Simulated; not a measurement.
**Sc4SiN: from a guess to a relaxed structure**

Aim: relax a trial structure of Sc4SiN and see where it ends.

Program: an electronic-structure code. Level of theory: DFT PBE, scalar-relativistic, plane waves, PAW. These are calculated values, not measurements.

### Step 1. The starting structure

Symmetry: F-43m, No. 216, cubic system. The conventional cell has a = 7.148 Å, b = 7.148 Å, c = 7.148 Å, α = 90.00°, β = 90.00°, γ = 90.00°. Sc (site symmetry 3m) is surrounded by 6 Sc at 2.51 to 2.54 Å and 3 Si at 2.96 Å and 3 N at 2.97 Å. Si (site symmetry -43m) is surrounded by 12 Sc at 2.96 Å. Around N (site symmetry -43m) lie 12 Sc at 2.97 Å.

Structure file:

```cif
data_structure
_symmetry_space_group_name_H-M 'F-43m'
_symmetry_Int_Tables_number 216
_cell_length_a 7.1482
_cell_length_b 7.1482
_cell_length_c 7.1482
_cell_angle_alpha 90.000
_cell_angle_beta 90.000
_cell_angle_gamma 90.000
_cell_volume 365.26
loop_
_atom_site_label
_atom_site_type_symbol
_atom_site_symmetry_multiplicity
_atom_site_Wyckoff_symbol
_atom_site_fract_x
_atom_site_fract_y
_atom_site_fract_z
_atom_site_occupancy
Sc1 Sc 16 e 0.87413 0.37413 0.12587 1
Si1 Si 4 a 0.00000 0.00000 0.00000 1
N1 N 4 c 0.25000 0.25000 0.25000 1
```

Recipe of the guess: species swapped into a database cell of YbCdCu4 (F-43m, No. 216), with N on the Yb sites, Si on the Cd sites and Sc on the Cu sites. Lengths come from tabulated atomic sizes and are only a guess.

### Step 2. The guess as it stands, on a coarse mesh

input.yaml reads:

```yaml
crystal:
  lattice:
    - [0.0, 3.5741238, 3.5741238]
    - [3.5741238, 0.0, 3.5741238]
    - [3.5741238, 3.5741238, 0.0]
  atoms:
    - { symbol: Sc, position: [0.87760997, 0.37413001, 0.37413001] }
    - { symbol: Sc, position: [0.37413001, 0.37413001, 0.37413001] }
    - { symbol: Sc, position: [0.37413001, 0.87760997, 0.37413001] }
    - { symbol: Sc, position: [0.37413001, 0.37413001, 0.87760997] }
    - { symbol: Si, position: [0.0, 0.0, 0.0] }
    - { symbol: "N", position: [0.75, 0.75, 0.75] }
basis:
  ecutwfc: 420
kpoints:
  mp_grid: { grid: [4, 4, 4] }
hamiltonian:
  xc: pbe
scf:
  occupations: { method: gaussian, width: 0.1 }
  lower_state_search: "off"
output:
  forces: true
  stress: true
  eigenvalues: true
```

The run is started by

```sh
$ dft run input.yaml --threads 1 --pin off --max-ram 2560MiB --backend cpu --events-out ev --progress --plain --runs-dir out
```

Output, shortened:

```text
Warning: RAYON_NUM_THREADS=1 ignored (pool sized by the plan → 1); use --threads N
[...]
Pseudopotentials: kind: paw
Pseudopotential: Sc, paw, valence charge 11, recommended cutoff 420 eV (normal), Sc.paw
Pseudopotential: Si, paw, valence charge 4, recommended cutoff 420 eV (normal), Si.paw
Pseudopotential: N, paw, valence charge 5, recommended cutoff 420 eV (normal), N.paw
Functional definition: PBE
[...]
Crystal: 6 atoms, lattice volume = 91.314 Å³
Basis set: ecut = 420 eV, 1807 PW (Γ), exchange–correlation on 72×72×72 points (8 copies of the dense FFT grid, shifted against one another)
Bands: 33, of which v1, the nominal top of the filled ones, is band 27 counted from 1 (26 counted from 0)
Symmetry: 24 space group operations
[...]
SCF converged after 6 iterations
Free energy (F): -9556.449687 eV
[...]
E sigma→0 (E₀):  -9556.440162 eV
Entropy (-TS):   -0.019049 eV (-3.175 meV/atom)
Fermi energy:    12.650062 eV
[...]
--- Forces (eV/Å), atoms counted from 1 ---
  atom   1  Sc     0.05886353    -0.05886353    -0.05886353
  atom   2  Sc     0.05886353     0.05886353     0.05886353
  atom   3  Sc    -0.05886353     0.05886353    -0.05886353
  atom   4  Sc    -0.05886353    -0.05886353     0.05886353
  atom   5  Si     0.00000000    -0.00000000     0.00000000
  atom   6  N      0.00000000    -0.00000000     0.00000000
[...]
--- Stress (GPa, compression-positive) ---
       18.200298      -0.000000      -0.000000
       -0.000000      18.200298       0.000000
       -0.000000       0.000000      18.200298
  P = ⅓ Tr σ = 18.2003 GPa (182.003 kbar)
--- Band table (eV; the first three rows and the last of 8) ---
[...]
```

Run time: 2.1 s. Hardware: 1 thread of Intel Xeon Platinum 8375C at 2.90GHz (Ice Lake), shared host; peak memory 0.38 GiB.

Read-out: pressure 18.2 GPa, largest force 0.10 eV/Å, gap on this mesh none (metal). A cheap, loose relaxation comes first.

### Step 3. Spin check on a coarse mesh

Edit input.yaml of step 2 so:

```diff
@@ -11,3 +11,3 @@
     - { symbol: Si, position: [0.0, 0.0, 0.0] }
-    - { symbol: "N", position: [0.75, 0.75, 0.75] }
+    - { symbol: "N", position: [0.75, 0.75, 0.75], spin: 1.0 }
 basis:
@@ -25 +25,4 @@
   eigenvalues: true
+  populations: true
+magnetization:
+  spin_polarized: true
```

The run is started by

```sh
$ dft run input.yaml --threads 1 --pin off --max-ram 2560MiB --backend cpu --events-out ev --progress --plain --runs-dir out
```

Output, shortened:

```text
[...]
SCF converged after 18 iterations
Magnetization: -0.0000 μB (26.5000 up, 26.5000 down)
Absolute magnetization: 0.0000 μB (∫|ρ↑−ρ↓|, with the PAW one-centre terms)
Spin contamination: 0.0000 ħ² per cell (⟨S²⟩ above its minimum at these occupations)
[...]
       -0.000000       0.000000      18.200168
  P = ⅓ Tr σ = 18.2002 GPa (182.002 kbar)
--- Band table (eV; the first three rows and the last of 16) ---
[...]
--- Löwdin populations: 6 sites ---
  site symbol       q [e]    m [muB]
     0     Sc     10.6607    -0.0000
     1     Sc     10.6607    -0.0000
     2     Sc     10.6607    -0.0000
     3     Sc     10.6607    -0.0000
     4     Si      4.3886     0.0000
     5      N      5.7573     0.0000
  spilling = 0.003987 (of n_electrons = 53.000000)
```

Wall time 8.3 s (1 thread of Intel Xeon Platinum 8375C at 2.90GHz (Ice Lake), shared host); peak memory 0.4 GiB.

Per atom:

| atom | Löwdin electrons |
| --- | --- |
| Sc1 | 10.66 |
| Sc2 | 10.66 |
| Sc3 | 10.66 |
| Sc4 | 10.66 |
| Si5 | 4.39 |
| N6 | 5.76 |

The Löwdin counts miss 0.21 of the 53 electrons, which the atomic orbitals do not span, so they are no charges.

The same cell is solved with trial moments on N. The largest site moment that stays is 0.00 μB and the cell's total 0.00 μB. The workflow keeps spin only above 0.25 μB on a site, so the next run goes without spin.

(Continued in part 2 of 3.)
